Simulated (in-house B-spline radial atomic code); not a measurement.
# Lr¹⁰⁺: density, ELF and screening along the radius

Aim: the shell structure of Lr¹⁰⁺ in the radial density, the electron localisation function and the screened nuclear charge, under several settings.

Method: several methods, spin-polarised, as named in each step; spherical all-electron atom at the radial basis limit. Code: in-house B-spline radial atomic code version 1.

## Step 1: Starting point

| Item | Value |
| --- | --- |
| element | lawrencium (Z = 103) |
| charge | +10 |
| electrons | 93 |
| configuration | [Xe] 4f14 5d10 5f7 6s2 6p5 6f1 |
| nucleus | point (non-relativistic runs) or finite (X2C runs) |

Outer shells as boxes (Hund's rule):

[Xe] 4f14 5d10 5f7 6s2 6p5 6f1
```
[Xe] core
4f [↑↓][↑↓][↑↓][↑↓][↑↓][↑↓][↑↓]
5d [↑↓][↑↓][↑↓][↑↓][↑↓]
5f [↑ ][↑ ][↑ ][↑ ][↑ ][↑ ][↑ ]
6s [↑↓]
6p [↑↓][↑↓][↑ ]
6f [↑ ][  ][  ][  ][  ][  ][  ]
```

Where spins are not typed, each open shell is filled with up spins first.

## Step 2: Hartree-Fock, X2C, [Xe] 4f14 5d10 5f7 6s2 6p5 6f1

Input settings:

```ini
Z = 103
electrons = 93.0
configuration = [Xe] 4f14 5d10 5f7 6s2 6p5 6f1
hamiltonian = x2c
method = hf
spin_polarised = True
nucleus = fermi
rms_radius = 5.946506266393366
mass_number = 266
atomic_mass = 266.119874
speed_of_light = 137.035999084
```

Started as:

```sh
python run_scf.py task.json out
```

One command runs all members of the session, one after another, from task.json.

From the run's result record (rounded, not every field):

```text
status: converged
scf [iteration, energy, orbital gradient]:
  - [1, -37469.4709011, 2.28]
  - [2, -37504.0215461, 0.799]
  - [3, -37511.8683279, 0.231]
  - [4, -37512.5468285, 0.0849]
  - [5, -37512.6168069, 0.0293]
  - [6, -37512.625628, 0.00706]
  - [7, -37512.6263842, 0.000511]
  - [8, -37512.6263854, 7.49e-05]
  - [9, -37512.6263854, 4.45e-06]
  - [10, -37512.6263854, 5.21e-07]
energy [hartree]: {"total": -37512.6263854, "kinetic": 49437.9566808, "nuclear": -99520.8618069, "coulomb": 13156.6712633, "exact_exchange": -586.392522559}
orbitals [hartree, bohr; first row names the columns]:
  - ["name", "occ", "eps", "<r>", "<r^2>", "<1/r>", "r_max"]
  - ["1s up", 1.0, -5666.5664, 0.010408, 0.00016077, 184.07, 0.0053619]
  - ["1s down", 1.0, -5666.5604, 0.010408, 0.00016077, 184.07, 0.0053618]
  - ["2s up", 1.0, -1121.2316, 0.046712, 0.0026654, 44.983, 0.039866]
  - ["2s down", 1.0, -1121.2242, 0.046711, 0.0026653, 44.984, 0.039866]
  - ["2p up", 3.0, -900.84116, 0.045284, 0.0025395, 29.013, 0.034579]
  - ["2p down", 3.0, -900.8297, 0.045283, 0.0025394, 29.014, 0.034579]
  - ["3s up", 1.0, -302.05051, 0.12317, 0.017546, 15.46, 0.11482]
  - ["3s down", 1.0, -301.93303, 0.12315, 0.017541, 15.463, 0.1148]
  - ["3p up", 3.0, -241.61966, 0.12949, 0.019605, 11.333, 0.11962]
  - ["3p down", 3.0, -241.47878, 0.12947, 0.019598, 11.335, 0.1196]
  - ["3d up", 5.0, -193.34674, 0.12012, 0.016871, 9.9712, 0.099081]
  - ["3d down", 5.0, -193.19472, 0.12008, 0.016858, 9.9749, 0.099047]
  - ["4s up", 1.0, -89.011845, 0.26532, 0.079635, 6.4289, 0.25482]
  - ["4s down", 1.0, -88.936583, 0.26538, 0.079657, 6.4243, 0.25488]
  - ["4p up", 3.0, -69.015578, 0.28868, 0.094837, 5.0546, 0.27585]
  - ["4p down", 3.0, -68.947016, 0.28865, 0.094784, 5.0529, 0.27592]
  - ["4d up", 5.0, -50.53313, 0.30018, 0.10369, 4.4413, 0.28008]
  - ["4d down", 5.0, -50.457044, 0.2999, 0.10343, 4.4427, 0.28013]
  - ["5s up", 1.0, -27.098158, 0.53756, 0.32277, 2.8423, 0.51677]
  - ["5s down", 1.0, -26.700309, 0.53487, 0.31958, 2.8638, 0.51522]
  - ["5p up", 3.0, -20.492913, 0.60325, 0.40779, 2.3088, 0.57496]
  - ["5p down", 3.0, -19.975684, 0.60084, 0.40468, 2.321, 0.5731]
  - ["4f up", 7.0, -32.907312, 0.28869, 0.096435, 4.07, 0.2383]
  - ["4f down", 7.0, -32.732491, 0.28919, 0.096725, 4.0621, 0.23893]
  - ["5d up", 5.0, -13.838038, 0.68624, 0.53188, 1.9446, 0.63876]
  - ["5d down", 5.0, -13.131358, 0.68298, 0.52699, 1.9546, 0.63574]
  - ["5f up", 7.0, -7.5472081, 0.82274, 0.77709, 1.5578, 0.72367]
  - ["6s up", 1.0, -9.3228556, 1.071, 1.2731, 1.3154, 1.0267]
  - ["6s down", 1.0, -8.8985238, 1.0805, 1.2946, 1.295, 1.03]
  - ["6p up", 3.0, -7.1314965, 1.2317, 1.6846, 1.0823, 1.1767]
  - ["6p down", 2.0, -6.8629153, 1.25, 1.7327, 1.0588, 1.1871]
  - ["6f up", 1.0, -3.2772804, 2.0386, 4.6204, 0.62243, 1.9169]
sum_r [bohr^k]: {"-1": 1033.956, "1": 39.5933, "2": 32.97907}
specific_mass_shift [hartree m_e]: -16505.42
radius_at_0.001 [bohr]: 3.173
radius_enclosing_fraction [bohr]: {"0.5": 0.2857, "0.9": 0.9822, "0.99": 1.882}
slater [hartree]:
  F0(6p up,6p up): 0.72816
  F2(6p up,6p up): 0.40098
  F0(6p up,6p down): 0.72293
  F2(6p up,6p down): 0.39906
  F0(6p up,6f up): 0.51787
  F2(6p up,6f up): 0.21214
  G2(6p up,6f up): 0.1098
  G4(6p up,6f up): 0.079646
  F0(6p down,6p down): 0.71786
  F2(6p down,6p down): 0.39735
  F0(6p down,6f up): 0.51637
  F2(6p down,6f up): 0.21475
  F0(6f up,6f up): 0.44029
  F2(6f up,6f up): 0.24256
  F4(6f up,6f up): 0.16765
  F6(6f up,6f up): 0.12701
```

Wall time 0.76 s (1 thread, shared host).

radius_at_0.001 is where the density falls to 0.001 electrons per bohr³.

The record's radial tables, every 2nd point:

```
r (bohr)  4πr²n (1/bohr)       ELF  screened charge r·V (e)  reduced gradient s  4πr²(n↑−n↓)
 0.00284           146.9    0.9974                    100.3              0.7662   -0.0001791
 0.00445           170.2    0.9877                    99.01              0.7590     0.001769
 0.00696           167.1    0.9116                    97.16              0.8018     0.007838
  0.0109           141.3    0.5118                    94.53              0.7778      0.02261
  0.0170           139.2    0.3245                    90.85              0.4335      0.04602
  0.0266           191.6    0.6686                    85.68              0.2945      0.05178
  0.0416           201.6    0.6782                    78.87              0.4588     0.005798
  0.0651           164.5    0.3408                    70.26              0.3080       0.1245
   0.102           206.3    0.6962                    59.63              0.2762        1.030
   0.159           138.0    0.3373                    48.10              0.3760        3.051
   0.249           155.8    0.6942                    35.90              0.2392        2.402
   0.390           71.62    0.3342                    25.66              0.5126       0.5200
   0.609           53.62    0.6430                    17.56              0.3245        9.531
   0.953           24.10    0.4609                    12.47              0.5543        8.586
    1.49           6.653    0.4354                    10.46               1.081        2.176
    2.33          0.7436   0.02410                    10.05               2.142       0.5802
    3.65         0.03808  0.001388                    10.00               8.558      0.03792
    5.71         0.00005   0.00000                    10.00               126.2      0.00005
```

## Step 3: Hartree-Fock, X2C, [Xe] 4f14 5d10 5f7 6s2 6p5 7d1

Settings: those of step 2 with these lines changed.

```diff
@@ -2,3 +2,3 @@
 electrons = 93.0
-configuration = [Xe] 4f14 5d10 5f7 6s2 6p5 6f1
+configuration = [Xe] 4f14 5d10 5f7 6s2 6p5 7d1
 hamiltonian = x2c
```

Results of the run:

```text
status: converged
iterations: 10
energy [hartree]: {"total": -37512.1959956, "kinetic": 49437.7037647, "nuclear": -99509.512797, "coulomb": 13145.9632194, "exact_exchange": -586.350182732}
orbitals [hartree, bohr; first row names the columns]:
  - ["name", "occ", "eps", "<r>"]
  - ["1s up", 1.0, -5666.6774, 0.010408]
  - ["1s down", 1.0, -5666.6711, 0.010408]
  - ["2s up", 1.0, -1121.3473, 0.046712]
  - ["2s down", 1.0, -1121.3383, 0.046711]
  - ["2p up", 3.0, -900.95696, 0.045284]
  - ["2p down", 3.0, -900.94363, 0.045283]
  - ["3s up", 1.0, -302.17087, 0.12317]
  - ["3s down", 1.0, -302.05505, 0.12315]
  - ["3p up", 3.0, -241.73973, 0.12949]
  - ["3p down", 3.0, -241.60086, 0.12947]
  - ["3d up", 5.0, -193.46648, 0.12012]
  - ["3d down", 5.0, -193.31623, 0.12008]
  - ["4s up", 1.0, -89.132505, 0.26531]
  - ["4s down", 1.0, -89.056506, 0.26537]
  - ["4p up", 3.0, -69.135724, 0.28867]
  - ["4p down", 3.0, -69.066463, 0.28864]
  - ["4d up", 5.0, -50.653327, 0.30016]
  - ["4d down", 5.0, -50.576295, 0.29989]
  - ["5s up", 1.0, -27.213952, 0.53747]
  - ["5s down", 1.0, -26.817479, 0.53482]
  - ["5p up", 3.0, -20.606356, 0.60314]
  - ["5p down", 3.0, -20.091445, 0.60073]
  - ["4f up", 7.0, -33.025429, 0.28869]
  - ["4f down", 7.0, -32.852835, 0.28917]
  - ["5d up", 5.0, -13.949253, 0.68614]
  - ["5d down", 5.0, -13.24506, 0.68276]
  - ["5f up", 7.0, -7.6538207, 0.82232]
  - ["6s up", 1.0, -9.4347707, 1.069]
  - ["6s down", 1.0, -9.0049487, 1.08]
  - ["6p up", 3.0, -7.234071, 1.2264]
  - ["6p down", 2.0, -6.9672156, 1.2485]
  - ["7d up", 1.0, -2.8447806, 2.7331]
sum_r [bohr^k]: {"-1": 1033.846, "1": 40.26088, "2": 36.54286}
```

It took 0.69 s on 1 thread, shared host.

The record's radial tables, every 4th point:

```
r (bohr)  4πr²n (1/bohr)       ELF  screened charge r·V (e)  reduced gradient s  4πr²(n↑−n↓)
 0.00306           152.0    0.9967                    100.1              0.7607    0.0001927
 0.00769           162.4    0.8600                    96.65              0.8114      0.01064
  0.0193           150.1    0.3935                    89.55              0.3414      0.05430
  0.0483           184.1    0.5320                    76.22              0.4862      0.01742
   0.121           189.6    0.6561                    55.29              0.3893        1.672
   0.304           127.6    0.6643                    31.02              0.4256       0.4863
   0.763           38.70    0.5468                    14.63              0.4820        10.83
    1.91           1.335   0.03064                    10.32               2.432       0.3189
    4.80         0.02095  0.003680                    10.00               11.56      0.02095
```

## Step 4: r2SCAN, non-rel., [Xe] 4f14 5d9 5f7 6s2 6p6 7f1

Input settings:

```ini
Z = 103
electrons = 93.0
configuration = [Xe] 4f14 5d9 5f7 6s2 6p6 7f1
hamiltonian = nr
method = r2scan
spin_polarised = True
```

Results of the run:

```text
status: converged
iterations: 8
energy [hartree]: {"total": -33520.9941739, "kinetic": 33515.4102742, "nuclear": -78843.6647412, "coulomb": 12323.4800702, "xc": -516.219777117}
orbitals [hartree, bohr; first row names the columns]:
  - ["name", "occ", "eps", "<r>"]
  - ["1s up", 1.0, -4679.6005, 0.014671]
  - ["1s down", 1.0, -4679.6004, 0.014671]
  - ["2s up", 1.0, -838.21611, 0.061138]
  - ["2s down", 1.0, -838.19094, 0.061137]
  - ["2p up", 3.0, -814.02232, 0.051497]
  - ["2p down", 3.0, -814.00416, 0.051496]
  - ["3s up", 1.0, -225.46284, 0.15082]
  - ["3s down", 1.0, -225.33215, 0.15081]
  - ["3p up", 3.0, -213.36386, 0.14267]
  - ["3p down", 3.0, -213.24547, 0.14264]
  - ["3d up", 5.0, -190.77862, 0.12311]
  - ["3d down", 5.0, -190.68745, 0.12308]
  - ["4s up", 1.0, -66.135115, 0.31477]
  - ["4s down", 1.0, -66.114076, 0.31469]
  - ["4p up", 3.0, -60.302446, 0.31254]
  - ["4p down", 3.0, -60.273006, 0.31245]
  - ["4d up", 5.0, -49.390896, 0.30518]
  - ["4d down", 5.0, -49.34005, 0.3051]
  - ["5s up", 1.0, -20.627703, 0.623]
  - ["5s down", 1.0, -20.239411, 0.62158]
  - ["5p up", 3.0, -18.148543, 0.64002]
  - ["5p down", 3.0, -17.755184, 0.63887]
  - ["4f up", 7.0, -34.169065, 0.28523]
  - ["4f down", 7.0, -34.073552, 0.28516]
  - ["5d up", 5.0, -13.684205, 0.6805]
  - ["5d down", 4.0, -13.287862, 0.6807]
  - ["5f up", 7.0, -8.087587, 0.78013]
  - ["6s up", 1.0, -7.6213116, 1.2131]
  - ["6s down", 1.0, -7.4851522, 1.232]
  - ["6p up", 3.0, -6.6978119, 1.2801]
  - ["6p down", 3.0, -6.5840802, 1.2993]
  - ["7f up", 1.0, -2.1165124, 3.254]
sum_r [bohr^k]: {"-1": 765.4725, "1": 42.50256, "2": 43.02353}
```

Wall time 0.56 s (1 thread, shared host).

Meta-GGA runs start from a PBE run whose iterations are not counted.

The record's radial tables, every 4th point:

```
r (bohr)  4πr²n (1/bohr)       ELF  screened charge r·V (e)  reduced gradient s  4πr²(n↑−n↓)
 0.00320           52.77    0.9975                    100.6              0.4457     -0.00001
 0.00816           126.5    0.9629                    97.17              0.5918     -0.00001
  0.0208           127.5    0.3378                    89.89              0.4736     0.007042
  0.0529           190.0    0.6113                    75.73              0.4116       0.2673
   0.135           180.2    0.6199                    53.46              0.3720        2.448
   0.343           103.8    0.5987                    29.10              0.5169     -0.05644
   0.872           27.97    0.4170                    13.82              0.5952        10.16
    2.22          0.5451  0.006228                    10.32               3.891     -0.01317
    5.65         0.02130  0.001172                    10.00               10.93      0.02130
```

## Step 5: The runs side by side

| run | total energy (hartree) | highest level (eV) | radius holding 50 / 90 / 99 % (bohr) | radius at n = 0.001 (bohr) | ELF minima on the full grid (bohr) |
| --- | --- | --- | --- | --- | --- |
| Hartree-Fock, X2C, [Xe] 4f14 5d10 5f7 6s2 6p5 6f1 | -37512.6264 | -89.179 | 0.286 / 0.982 / 1.88 | 3.17 | 0.017, 0.065, 0.16, 0.39, 0.95 |
| Hartree-Fock, X2C, [Xe] 4f14 5d10 5f7 6s2 6p5 7d1 | -37512.1960 | -77.410 | 0.286 / 0.983 / 2.12 | 3.83 | 0.015, 0.061, 0.15, 0.38, 0.96, 2.4 |
| r2SCAN, non-rel., [Xe] 4f14 5d9 5f7 6s2 6p6 7f1 | -33520.9942 | -57.593 | 0.295 / 1.03 / 2.26 | 4.32 | 0.021, 0.067, 0.17, 0.43, 1.1, 2.2 |

In the first run ELF has 5 minima on the grid, which mark the borders between shells. On the record's full grid the screened charge (r times the electrostatic potential) falls from 102.8 near the nucleus to 10.00 at 7.1 bohr; far out it tends to the net charge, 10. The radius that holds 99 % of the electrons runs from 1.88 bohr (Hartree-Fock, X2C, [Xe] 4f14 5d10 5f7 6s2 6p5 6f1) to 2.26 bohr (r2SCAN, non-rel., [Xe] 4f14 5d9 5f7 6s2 6p6 7f1). The grid is coarse (about 25 % a step), so the places of minima are rough. For X2C runs ELF uses the non-relativistic kinetic energy density, and the fields carry no picture-change correction.
